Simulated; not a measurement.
Debugging a single point in a Gaussian basis of C₂H₉GeN, SMILES C[NH][GeH2][CH3] (unnamed code through its Python package).

`energy.py`
```python
# -*- coding: utf-8 -*-
"""Single point of C2H9GeN in a Gaussian basis."""

from pathlib import Path
import json
import warnings

import dft as az

config = {
    "basis_set": "def2-SVPD",
    "xc": "hf",
}


def main():
    warnings.simplefilter("ignore", az.DeckWarning)

    mol = (
        az.Crystal.molecule()
        .atom("C", (-0.6834, 1.2991, -1.0176))
        .atom("N", (-1.2501, 0.6562, 0.1512))
        .atom("Ge", (0.1558, -0.0462, 1.1106))
        .atom("C", (1.0635, -1.5182, 0.1462))
        .atom("H", (-1.5789, 1.7611, -1.6231))
        .atom("H", (-0.0669, 2.1978, -0.7306))
        .atom("H", (-0.151, 0.6417, -1.6836))
        .atom("H", (-1.7842, -0.1337, -0.1789))
        .atom("H", (-0.3254, -0.5493, 2.532))
        .atom("H", (1.2553, 1.054, 1.3902))
        .atom("H", (1.4078, -1.1582, -0.7827))
        .atom("H", (0.2326, -2.2841, -0.0473))
        .atom("H", (1.7455, -1.955, 0.7484))
    )

    model = mol.calculation()
    model = model.basis(gaussian=config["basis_set"])
    model = model.functional(config["xc"])
    model = model.orbitals()
    done = model.run(threads=1, runs_dir="out")
    report = done.report

    for key in ("converged", "free_energy_ev", "reference_energy_ev", "n_frozen", "n_occupied", "n_virtual"):
        print(f"{key:22s} {report[key]}")

    field = report["mean_field"]
    print("<S^2> =", round(abs(field["state"]["spin_squared"]), 4), " all-electron relativity setting:", field["relativity"])
    print("passes:", field["passes"])
    if "symmetry" in field:
        print("occupied orbitals by irrep:", field["symmetry"]["occupied"])

    lines = Path(report["orbitals_path"]).read_text().splitlines()
    field_of = lambda key: [line.split("=")[1].strip() for line in lines if line.startswith(key)]
    orbitals = [(27.211386 * float(e), s, float(n)) for e, s, n in zip(field_of("Ene="), field_of("Spin="), field_of("Occup="))]
    homo = max(e for e, _, n in orbitals if n > 0.5)
    lumo = min(e for e, _, n in orbitals if n < 0.5)
    for e, spin, n in sorted(orbitals):
        if homo - 15 < e < lumo + 5:
            print(f"{spin:6s} {e:10.3f} eV  occupation {n:.0f}")
    with open("c2h9gen.json", "w") as handle:
        json.dump({k: report[k] for k in ("total_energy", "reference_energy_ev", "n_occupied", "n_virtual")}, handle, indent=1)


if __name__ == "__main__":
    main()
```

```console
$ python energy.py
converged              True
free_energy_ev         -60148.37218692913
reference_energy_ev    -60148.37218692913
n_frozen               0
n_occupied             [30, 30]
n_virtual              [140, 140]
<S^2> = 0.0  all-electron relativity setting: none
passes: {'evaluations': 12, 'products': 17}
occupied orbitals by irrep: [{'A': 30}, {'A': 30}]
Alpha     -23.844 eV  occupation 2
Alpha     -19.092 eV  occupation 2
Alpha     -17.388 eV  occupation 2
Alpha     -16.487 eV  occupation 2
Alpha     -15.641 eV  occupation 2
Alpha     -15.116 eV  occupation 2
Alpha     -14.923 eV  occupation 2
Alpha     -12.982 eV  occupation 2
Alpha     -11.940 eV  occupation 2
Alpha     -11.848 eV  occupation 2
Alpha     -10.344 eV  occupation 2
Alpha       2.436 eV  occupation 0
Alpha       3.055 eV  occupation 0
Alpha       3.126 eV  occupation 0
Alpha       3.632 eV  occupation 0
Alpha       4.041 eV  occupation 0
Alpha       4.641 eV  occupation 0
Alpha       4.761 eV  occupation 0
Alpha       4.912 eV  occupation 0
Alpha       5.171 eV  occupation 0
Alpha       5.645 eV  occupation 0
Alpha       6.147 eV  occupation 0
Alpha       6.281 eV  occupation 0
Alpha       6.539 eV  occupation 0
Alpha       6.644 eV  occupation 0
Alpha       6.998 eV  occupation 0
Alpha       7.097 eV  occupation 0
Traceback (most recent call last):
  File "energy.py", line 65, in <module>
    main()
    ~~~~^^
  File "energy.py", line 61, in main
    json.dump({k: report[k] for k in ("total_energy", "reference_energy_ev", "n_occupied", "n_virtual")}, handle, indent=1)
                  ~~~~~~^^^
KeyError: 'total_energy'
```

Why does it end like this?

The fault: the report has no such key (the free energy stands under free_energy_ev). The change:

```diff
--- before
+++ after
@@ -60,3 +60,3 @@
     with open("c2h9gen.json", "w") as handle:
-        json.dump({k: report[k] for k in ("total_energy", "reference_energy_ev", "n_occupied", "n_virtual")}, handle, indent=1)
+        json.dump({k: report[k] for k in ("free_energy_ev", "reference_energy_ev", "n_occupied", "n_virtual")}, handle, indent=1)
```

The mended script runs so:

```console
$ python energy.py
converged              True
free_energy_ev         -60148.37218692913
reference_energy_ev    -60148.37218692913
n_frozen               0
n_occupied             [30, 30]
n_virtual              [140, 140]
<S^2> = 0.0  all-electron relativity setting: none
passes: {'evaluations': 12, 'products': 17}
occupied orbitals by irrep: [{'A': 30}, {'A': 30}]
Alpha     -23.844 eV  occupation 2
Alpha     -19.092 eV  occupation 2
Alpha     -17.388 eV  occupation 2
Alpha     -16.487 eV  occupation 2
Alpha     -15.641 eV  occupation 2
Alpha     -15.116 eV  occupation 2
Alpha     -14.923 eV  occupation 2
Alpha     -12.982 eV  occupation 2
Alpha     -11.940 eV  occupation 2
Alpha     -11.848 eV  occupation 2
Alpha     -10.344 eV  occupation 2
Alpha       2.436 eV  occupation 0
Alpha       3.055 eV  occupation 0
Alpha       3.126 eV  occupation 0
Alpha       3.632 eV  occupation 0
Alpha       4.041 eV  occupation 0
Alpha       4.641 eV  occupation 0
Alpha       4.761 eV  occupation 0
Alpha       4.912 eV  occupation 0
Alpha       5.171 eV  occupation 0
Alpha       5.645 eV  occupation 0
Alpha       6.147 eV  occupation 0
Alpha       6.281 eV  occupation 0
Alpha       6.539 eV  occupation 0
Alpha       6.644 eV  occupation 0
Alpha       6.998 eV  occupation 0
Alpha       7.097 eV  occupation 0
```

File `c2h9gen.json` afterwards:
```json
{
 "free_energy_ev": -60148.37218692913,
 "reference_energy_ev": -60148.37218692913,
 "n_occupied": [
  30,
  30
 ],
 "n_virtual": [
  140,
  140
 ]
}
```

Reading the output:
- Total energies depend on the basis set; only differences at equal settings carry meaning.
- The geometry is a force-field or estimated start, not a minimum of this method, and the basis set is short of its limit.
- Alpha marks a spatial orbital of a restricted run, filled by both spins.
- Levels such as HOMO and LUMO are orbital energies: in Hartree-Fock the gap is too wide and the LUMO hangs on the basis.
- Finished in 4 s on 1 thread of Arm Neoverse V2, with other jobs on the host, peak memory 0.51 GiB.

(A comment or docstring line of the script was reworded after the run, the code is as it ran; lines on the test bed's own set-up are left out of the output.)
